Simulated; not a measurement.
# Ni: one candidate structure

Aim: relax Ni from this start, alpha-mercury type (R-3m, No. 166), and see where it ends.

Method: DFT r2SCAN, scalar-relativistic, plane waves, PAW.

### 1 The starting structure

Symmetry: R-3m, No. 166, trigonal system. The conventional cell has a = 2.632 Å, b = 2.632 Å, c = 5.098 Å, α = 90.00°, β = 90.00°, γ = 120.00°. Around Ni (site symmetry -3m) lie 6 Ni at 2.28 Å.

Structure file:

```xyz
1
Lattice="1.3160 0.7598 1.6994 -1.3160 0.7598 1.6994 0.0000 -1.5196 1.6994" Properties=species:S:1:pos:R:3 pbc="T T T"
Ni    0.0000    0.0000    0.0000
```

(A quick probe on a coarse mesh, which set the mesh and smearing, is not shown.)

### 3 A loose first relaxation

input.yaml reads:

```yaml
crystal:
  lattice:
    - [1.3160372222, 0.7598144445, 1.6994372143]
    - [-1.3160372222, 0.7598144445, 1.6994372143]
    - [0.0, -1.519628889, 1.6994372143]
  atoms:
    - { symbol: Ni, position: [0.0, 0.0, 0.0], spin: 0.83 }
basis:
  ecutwfc: 500
kpoints:
  mp_grid: { grid: [9, 9, 9] }
hamiltonian:
  xc: r2scan
scf:
  occupations: { method: gaussian, width: 0.1 }
  lower_state_search: "off"
output:
  forces: true
  stress: true
  eigenvalues: true
  populations: true
magnetization:
  spin_polarized: true
relax:
  adjacent_minimum: "off"
  f_tol: 0.04
  max_steps: 70
  cell: { stress_tol: 0.4 }
```

The session goes on with these runs: relaxing cell and atoms.

**Question.** What will these runs give?

As calculated:

| quantity | value |
| --- | --- |
| cell (conventional) | a = 3.478 Å, b = 3.478 Å, c = 3.478 Å, α = 90.00°, β = 90.00°, γ = 90.00° |
| space group | Fm-3m (No. 225) |
| volume | 10.51 Å³/atom |
| gap on the mesh | none (metal) |
| largest moment | 0.80 μB |

What this shows: The structure ended in another space group than at the start: R-3m to Fm-3m. The magnetic state reached may not be the lowest one. The small moment in this metal comes from r2SCAN alone, which enlarges such moments; no other functional was run here.

Wall times: r2SCAN single point, 5.9 s; r2SCAN cell relaxation (2 runs), 56 s to 2.6 min each. They ran on one thread (processor not recorded). This isn't a like-for-like benchmark. The program was a development build.
